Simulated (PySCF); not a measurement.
**As³⁺: the SCF solver's settings**

Aim: find out which solver settings change the answer for As³⁺.

The runs use PySCF 2.14.0; method and basis as typed in the scripts.

1 further run of the same task is left out (it didn't finish).

### 1 The atom

As³⁺: 1 atom, charge 3, spin multiplicity 1.

### 2 The run that the others are compared with

input.py

```python
from pyscf import gto, scf, cc

mol = gto.M(
    atom='As 0 0 0',
    basis='jorge-dzp-dkh',
    charge=3,
    spin=0,
    symmetry=True,
    verbose=4,
)
mf = scf.RHF(mol)
mf = mf.sfx2c1e()
mf.kernel()
mycc = cc.CCSD(mf, frozen=9)
mycc.kernel()
mycc.ccsd_t()
mf.dip_moment()
print('orbital energies (hartree):', mf.mo_energy[..., max(0, mol.nelec[1]-3):mol.nelec[0]+3].round(4))
```

The run is started by

```bash
$ OMP_NUM_THREADS=1 python input.py
```

The log of this run is left out.

It gives: E(SCF) = -2256.899782 Eh, 7 cycles, E(CCSD) − E(SCF) = -0.29594 Eh, (T) = -0.00351 Eh.

### 3 DIIS space off

Variant 1 changes DIIS space: default → off.

Changes to input.py since step 2:

```diff
@@ -12,2 +12,3 @@
 mf = mf.sfx2c1e()
+mf.diis = False
 mf.kernel()
```

The run is started by

```bash
$ OMP_NUM_THREADS=1 python input.py
```

The program printed:

```text
PySCF version 2.14.0

[INPUT] verbose = 4
[INPUT] num. atoms = 1
[INPUT] num. electrons = 30
[INPUT] charge = 3
[INPUT] spin (= nelec alpha-beta = 2S) = 0
[INPUT] symmetry True subgroup None
[INPUT] Mole.unit = angstrom
[INPUT] Symbol           X                Y                Z      unit          X                Y                Z       unit  Magmom
[INPUT]  1 As     0.000000000000   0.000000000000   0.000000000000 AA    0.000000000000   0.000000000000   0.000000000000 Bohr   0.0

nuclear repulsion = 0
point group symmetry = SO3
symmetry origin: [0. 0. 0.]
symmetry axis x: [1. 0. 0.]
symmetry axis y: [0. 1. 0.]
symmetry axis z: [0. 0. 1.]
num. orbitals of irrep s+0 = 8
num. orbitals of irrep p-1 = 6
num. orbitals of irrep p+0 = 6
num. orbitals of irrep p+1 = 6
num. orbitals of irrep d-2 = 2
num. orbitals of irrep d-1 = 2
num. orbitals of irrep d+0 = 2
num. orbitals of irrep d+1 = 2
num. orbitals of irrep d+2 = 2
num. orbitals of irrep f-3 = 1
num. orbitals of irrep f-2 = 1
num. orbitals of irrep f-1 = 1
num. orbitals of irrep f+0 = 1
num. orbitals of irrep f+1 = 1
num. orbitals of irrep f+2 = 1
num. orbitals of irrep f+3 = 1
number of shells = 17
number of NR pGTOs = 83
number of NR cGTOs = 43
basis = jorge-dzp-dkh
ecp = {}

******** <class 'pyscf.x2c.sfx2c1e.sfX2C1eSymAdaptedRHF'> ********
method = sfX2C1eSymAdaptedRHF
initial guess = minao
damping factor = 0
level_shift factor = 0
DIIS disabled
SCF conv_tol = 1e-09
SCF conv_tol_grad = None
SCF max_cycles = 50
direct_scf = True
direct_scf_tol = 1e-13

******** <class 'pyscf.x2c.sfx2c1e.SpinFreeX2CHelper'> ********
approx = 1e
xuncontract = 1
Freeze 0 electrons in irreps []
    30 free electrons in irreps s+0 p-1 p+0 p+1 d-2 d-1 d+0 d+1 d+2 f-3 f-2 f-1 f+0 f+1 f+2 f+3
Set gradient conv threshold to 3.16228e-05
Initial guess from minao.
init E= -2258.52305316889
HOMO (s+0) = -0.711687803944983  LUMO (p+1) = -0.157911395649286  gap/eV = 15.06902
cycle= 1 E= -2256.84410061302  delta_E= 1.68  |g|= 0.416  |ddm|= 1.35
HOMO (s+0) = -1.7887965001492  LUMO (p+1) = -1.03453815930774  gap/eV = 20.52441
cycle= 2 E= -2256.8961849297  delta_E= -0.0521  |g|= 0.223  |ddm|=  1.5
HOMO (s+0) = -1.76289475688731  LUMO (p+1) = -0.996031911036312  gap/eV = 20.86740
cycle= 3 E= -2256.8991578627  delta_E= -0.00297  |g|= 0.123  |ddm|= 0.238
HOMO (s+0) = -1.76753189133655  LUMO (p+1) = -0.996186516153713  gap/eV = 20.98938
cycle= 4 E= -2256.89961330854  delta_E= -0.000455  |g|= 0.0658  |ddm|= 0.103
HOMO (s+0) = -1.76301754631197  LUMO (p+1) = -0.992545123586723  gap/eV = 20.96562
cycle= 5 E= -2256.8997321724  delta_E= -0.000119  |g|= 0.0364  |ddm|= 0.0203
HOMO (s+0) = -1.76509921467743  LUMO (p+1) = -0.993833997571727  gap/eV = 20.98720
cycle= 6 E= -2256.89976726694  delta_E= -3.51e-05  |g|= 0.0199  |ddm|= 0.017
HOMO (s+0) = -1.76387689512723  LUMO (p+1) = -0.992985359252934  gap/eV = 20.97703
cycle= 7 E= -2256.89977778167  delta_E= -1.05e-05  |g|= 0.0109  |ddm|= 0.0079
HOMO (s+0) = -1.76453093128629  LUMO (p+1) = -0.993421959810227  gap/eV = 20.98294
cycle= 8 E= -2256.89978094488  delta_E= -3.16e-06  |g|= 0.00598  |ddm|= 0.00461
HOMO (s+0) = -1.76416890136272  LUMO (p+1) = -0.993176672173661  gap/eV = 20.97977
cycle= 9 E= -2256.89978189595  delta_E= -9.51e-07  |g|= 0.00328  |ddm|= 0.00247
HOMO (s+0) = -1.76436676869895  LUMO (p+1) = -0.993310005920797  gap/eV = 20.98152
cycle= 10 E= -2256.89978218205  delta_E= -2.86e-07  |g|= 0.0018  |ddm|= 0.00137
HOMO (s+0) = -1.76425811226551  LUMO (p+1) = -0.993236639263138  gap/eV = 20.98056
cycle= 11 E= -2256.8997822681  delta_E= -8.6e-08  |g|= 0.000987  |ddm|= 0.000747
HOMO (s+0) = -1.76431767389488  LUMO (p+1) = -0.99327682623229  gap/eV = 20.98109
cycle= 12 E= -2256.89978229398  delta_E= -2.59e-08  |g|= 0.000541  |ddm|= 0.00041
HOMO (s+0) = -1.76428500245476  LUMO (p+1) = -0.993254776298528  gap/eV = 20.98080
cycle= 13 E= -2256.89978230176  delta_E= -7.78e-09  |g|= 0.000297  |ddm|= 0.000225
HOMO (s+0) = -1.76430291920423  LUMO (p+1) = -0.993266867057777  gap/eV = 20.98096
cycle= 14 E= -2256.89978230411  delta_E= -2.34e-09  |g|= 0.000163  |ddm|= 0.000123
HOMO (s+0) = -1.76429309283827  LUMO (p+1) = -0.993260235678072  gap/eV = 20.98087
cycle= 15 E= -2256.89978230481  delta_E= -7.05e-10  |g|= 8.93e-05  |ddm|= 6.76e-05
HOMO (s+0) = -1.7642984818587  LUMO (p+1) = -0.993263872437723  gap/eV = 20.98092
cycle= 16 E= -2256.89978230502  delta_E= -2.13e-10  |g|= 4.9e-05  |ddm|= 3.71e-05
HOMO (s+0) = -1.76429552634136  LUMO (p+1) = -0.993261877907663  gap/eV = 20.98089
cycle= 17 E= -2256.89978230509  delta_E= -6.23e-11  |g|= 2.69e-05  |ddm|= 2.03e-05
HOMO (s+0) = -1.7642971472344  LUMO (p+1) = -0.993262971764693  gap/eV = 20.98091
Extra cycle  E= -2256.8997823051  delta_E= -1.91e-11  |g|= 1.47e-05  |ddm|= 1.12e-05
converged SCF energy = -2256.8997823051

******** <class 'pyscf.cc.ccsd.CCSD'> ********
CC2 = 0
CCSD nocc = 6, nmo = 34
frozen orbitals 9
max_cycle = 50
direct = 0
conv_tol = 1e-07
conv_tol_normt = 1e-05
diis_space = 6
diis_start_cycle = 0
diis_start_energy_diff = 1e+09
Init t2, MP2 energy = -2257.19689402244  E_corr(MP2) -0.297111717338533
Init E_corr(CCSD) = -0.297111717346904
cycle = 1  E_corr(CCSD) = -0.290285420673567  dE = 0.00682629667  norm(t1,t2) = 0.0379453
cycle = 2  E_corr(CCSD) = -0.294737512164123  dE = -0.00445209149  norm(t1,t2) = 0.013831
cycle = 3  E_corr(CCSD) = -0.295700123810615  dE = -0.000962611646  norm(t1,t2) = 0.00503702
cycle = 4  E_corr(CCSD) = -0.295948455525862  dE = -0.000248331715  norm(t1,t2) = 0.000456673
cycle = 5  E_corr(CCSD) = -0.295941538823926  dE = 6.91670194e-06  norm(t1,t2) = 3.86254e-05
cycle = 6  E_corr(CCSD) = -0.295940371276001  dE = 1.16754792e-06  norm(t1,t2) = 3.08084e-06
cycle = 7  E_corr(CCSD) = -0.295940504216533  dE = -1.32940532e-07  norm(t1,t2) = 3.93882e-07
cycle = 8  E_corr(CCSD) = -0.295940499300101  dE = 4.91643143e-09  norm(t1,t2) = 2.38399e-08
CCSD converged
E(CCSD) = -2257.195722804405  E_corr = -0.2959404993001013
CCSD(T) correction = -0.00350919533632431
Dipole moment(X, Y, Z, Debye): -0.00000, -0.00000,  0.00000
orbital energies (hartree): [-3.3311 -3.3311 -1.7643 -0.9933 -0.9933 -0.9933]
```

Wall time 1.4 s (1 thread of Arm Neoverse V1, shared host).

Outcome: E(SCF) = -2256.899782 Eh (no change), 17 cycles, E(CCSD) − E(SCF) = -0.29594 Eh, (T) = -0.00351 Eh.

### 4 DIIS space 12

Variant 2 changes DIIS space: default → 12.

Changes to input.py since step 2:

```diff
@@ -12,2 +12,3 @@
 mf = mf.sfx2c1e()
+mf.diis_space = 12
 mf.kernel()
```

The run is started by

```bash
$ OMP_NUM_THREADS=1 python input.py
```

The program printed:

```text
PySCF version 2.14.0

[INPUT] verbose = 4
[INPUT] num. atoms = 1
[INPUT] num. electrons = 30
[INPUT] charge = 3
[INPUT] spin (= nelec alpha-beta = 2S) = 0
[INPUT] symmetry True subgroup None
[INPUT] Mole.unit = angstrom
[INPUT] Symbol           X                Y                Z      unit          X                Y                Z       unit  Magmom
[INPUT]  1 As     0.000000000000   0.000000000000   0.000000000000 AA    0.000000000000   0.000000000000   0.000000000000 Bohr   0.0

nuclear repulsion = 0
point group symmetry = SO3
symmetry origin: [0. 0. 0.]
symmetry axis x: [1. 0. 0.]
symmetry axis y: [0. 1. 0.]
symmetry axis z: [0. 0. 1.]
num. orbitals of irrep s+0 = 8
num. orbitals of irrep p-1 = 6
num. orbitals of irrep p+0 = 6
num. orbitals of irrep p+1 = 6
num. orbitals of irrep d-2 = 2
num. orbitals of irrep d-1 = 2
num. orbitals of irrep d+0 = 2
num. orbitals of irrep d+1 = 2
num. orbitals of irrep d+2 = 2
num. orbitals of irrep f-3 = 1
num. orbitals of irrep f-2 = 1
num. orbitals of irrep f-1 = 1
num. orbitals of irrep f+0 = 1
num. orbitals of irrep f+1 = 1
num. orbitals of irrep f+2 = 1
num. orbitals of irrep f+3 = 1
number of shells = 17
number of NR pGTOs = 83
number of NR cGTOs = 43
basis = jorge-dzp-dkh
ecp = {}

******** <class 'pyscf.x2c.sfx2c1e.sfX2C1eSymAdaptedRHF'> ********
method = sfX2C1eSymAdaptedRHF
initial guess = minao
damping factor = 0
level_shift factor = 0
DIIS = <class 'pyscf.scf.diis.CDIIS'>
diis_start_cycle = 1
diis_space = 12
diis_damp = 0
SCF conv_tol = 1e-09
SCF conv_tol_grad = None
SCF max_cycles = 50
direct_scf = True
direct_scf_tol = 1e-13

******** <class 'pyscf.x2c.sfx2c1e.SpinFreeX2CHelper'> ********
approx = 1e
xuncontract = 1
Freeze 0 electrons in irreps []
    30 free electrons in irreps s+0 p-1 p+0 p+1 d-2 d-1 d+0 d+1 d+2 f-3 f-2 f-1 f+0 f+1 f+2 f+3
Set gradient conv threshold to 3.16228e-05
Initial guess from minao.
init E= -2258.52305316889
HOMO (s+0) = -0.711687803944983  LUMO (p+1) = -0.157911395649286  gap/eV = 15.06902
cycle= 1 E= -2256.84410061302  delta_E= 1.68  |g|= 0.416  |ddm|= 1.35
HOMO (s+0) = -1.7887965001492  LUMO (p+1) = -1.03453815930774  gap/eV = 20.52441
cycle= 2 E= -2256.8961849297  delta_E= -0.0521  |g|= 0.223  |ddm|=  1.5
HOMO (s+0) = -1.77003233855345  LUMO (p+1) = -1.00668472469164  gap/eV = 20.77175
cycle= 3 E= -2256.89944354098  delta_E= -0.00326  |g|= 0.0409  |ddm|= 0.171
HOMO (s+0) = -1.76464515988675  LUMO (p+1) = -0.993713784309811  gap/eV = 20.97811
cycle= 4 E= -2256.89977826153  delta_E= -0.000335  |g|= 0.00807  |ddm|= 0.15
HOMO (s+0) = -1.76431182222285  LUMO (p+1) = -0.993286134691147  gap/eV = 20.98068
cycle= 5 E= -2256.89978230281  delta_E= -4.04e-06  |g|= 0.000162  |ddm|= 0.0141
HOMO (s+0) = -1.7642957390085  LUMO (p+1) = -0.993263400776932  gap/eV = 20.98086
cycle= 6 E= -2256.89978230511  delta_E= -2.3e-09  |g|= 7.24e-06  |ddm|= 0.000393
HOMO (s+0) = -1.76429659683362  LUMO (p+1) = -0.993262595026309  gap/eV = 20.98090
cycle= 7 E= -2256.89978230511  delta_E= -2.27e-12  |g|= 4.94e-07  |ddm|= 2.94e-06
HOMO (s+0) = -1.76429658269467  LUMO (p+1) = -0.993262593901285  gap/eV = 20.98090
Extra cycle  E= -2256.89978230511  delta_E= 9.09e-13  |g|= 1.38e-07  |ddm|= 4.59e-07
converged SCF energy = -2256.89978230511

******** <class 'pyscf.cc.ccsd.CCSD'> ********
CC2 = 0
CCSD nocc = 6, nmo = 34
frozen orbitals 9
max_cycle = 50
direct = 0
conv_tol = 1e-07
conv_tol_normt = 1e-05
diis_space = 6
diis_start_cycle = 0
diis_start_energy_diff = 1e+09
Init t2, MP2 energy = -2257.19689408601  E_corr(MP2) -0.297111780897304
Init E_corr(CCSD) = -0.297111780897304
cycle = 1  E_corr(CCSD) = -0.290285357993389  dE = 0.0068264229  norm(t1,t2) = 0.0379454
cycle = 2  E_corr(CCSD) = -0.294737482914712  dE = -0.00445212492  norm(t1,t2) = 0.013831
cycle = 3  E_corr(CCSD) = -0.295700082911809  dE = -0.000962599997  norm(t1,t2) = 0.00503703
cycle = 4  E_corr(CCSD) = -0.295948421876319  dE = -0.000248338965  norm(t1,t2) = 0.000456684
cycle = 5  E_corr(CCSD) = -0.295941505189045  dE = 6.91668727e-06  norm(t1,t2) = 3.86253e-05
cycle = 6  E_corr(CCSD) = -0.295940337647283  dE = 1.16754176e-06  norm(t1,t2) = 3.08085e-06
cycle = 7  E_corr(CCSD) = -0.295940470587337  dE = -1.32940054e-07  norm(t1,t2) = 3.93881e-07
cycle = 8  E_corr(CCSD) = -0.295940465672067  dE = 4.91526991e-09  norm(t1,t2) = 2.38399e-08
CCSD converged
E(CCSD) = -2257.195722770784  E_corr = -0.2959404656720673
CCSD(T) correction = -0.00350921339402666
Dipole moment(X, Y, Z, Debye): -0.00000, -0.00000,  0.00000
orbital energies (hartree): [-3.3311 -3.3311 -1.7643 -0.9933 -0.9933 -0.9933]
```

Wall time 1.3 s (1 thread of Arm Neoverse V1, shared host).

Result: E(SCF) = -2256.899782 Eh (no change), 7 cycles, E(CCSD) − E(SCF) = -0.29594 Eh, (T) = -0.00351 Eh.

(Part 1 of 2 ends here.)
